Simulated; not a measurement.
# Sb2Os: the cost of one run

Program: an electronic-structure code. Level of theory: DFT PBE, scalar-relativistic, plane waves, PAW. These are calculated values, not measurements.

## (1) The structure to begin with

Symmetry: P6/mmm, No. 191, hexagonal system. The conventional cell has a = 4.042 Å, b = 4.042 Å, c = 4.364 Å, α = 90.00°, β = 90.00°, γ = 120.00°. Around Sb (site symmetry -6m2) lie 3 Sb at 2.33 Å. Around Os (site symmetry 6/mmm) lie 12 Sb at 3.19 Å.

Coordinates:

```xyz
3
Lattice="4.0420 0.0000 0.0000 -2.0210 3.5005 0.0000 0.0000 0.0000 4.3643" Properties=species:S:1:pos:R:3 pbc="T T T"
Sb    0.0000    2.3337    2.1822
Sb    2.0210    1.1668    2.1822
Os    0.0000    0.0000    0.0000
```

This is candidate A: AlB2 type (P6/mmm, No. 191).

(A quick probe on a coarse mesh, which set the mesh and smearing, is not shown.)

## (3) A loose first relaxation (candidate A)

Contents of input.yaml:

```yaml
crystal:
  lattice:
    - [4.0420333821, 0.0, 0.0]
    - [-2.0210166911, 3.5005035919, 0.0]
    - [0.0, 0.0, 4.3643217581]
  atoms:
    - { symbol: Sb, position: [0.3333333333, 0.6666666667, 0.5] }
    - { symbol: Sb, position: [0.6666666667, 0.3333333333, 0.5] }
    - { symbol: Os, position: [0.0, 0.0, 0.0] }
basis:
  ecutwfc: 420
kpoints:
  mp_grid: { grid: [6, 6, 4] }
hamiltonian:
  xc: pbe
scf:
  occupations: { method: gaussian, width: 0.1 }
  lower_state_search: "off"
output:
  forces: true
  stress: true
  eigenvalues: true
relax:
  adjacent_minimum: "off"
  f_tol: 0.04
  max_steps: 70
  cell: { stress_tol: 0.4 }
```

Started as:

```sh
dft run input.yaml --threads 1 --pin off --max-ram 2560MiB --backend cpu --events-out ev --progress --plain --runs-dir out
```

Q: Estimate wall time and peak memory on 1 thread of Intel Xeon 6975P-C (Granite Rapids), shared host.

About 18 s, with a peak of 0.41 GiB.
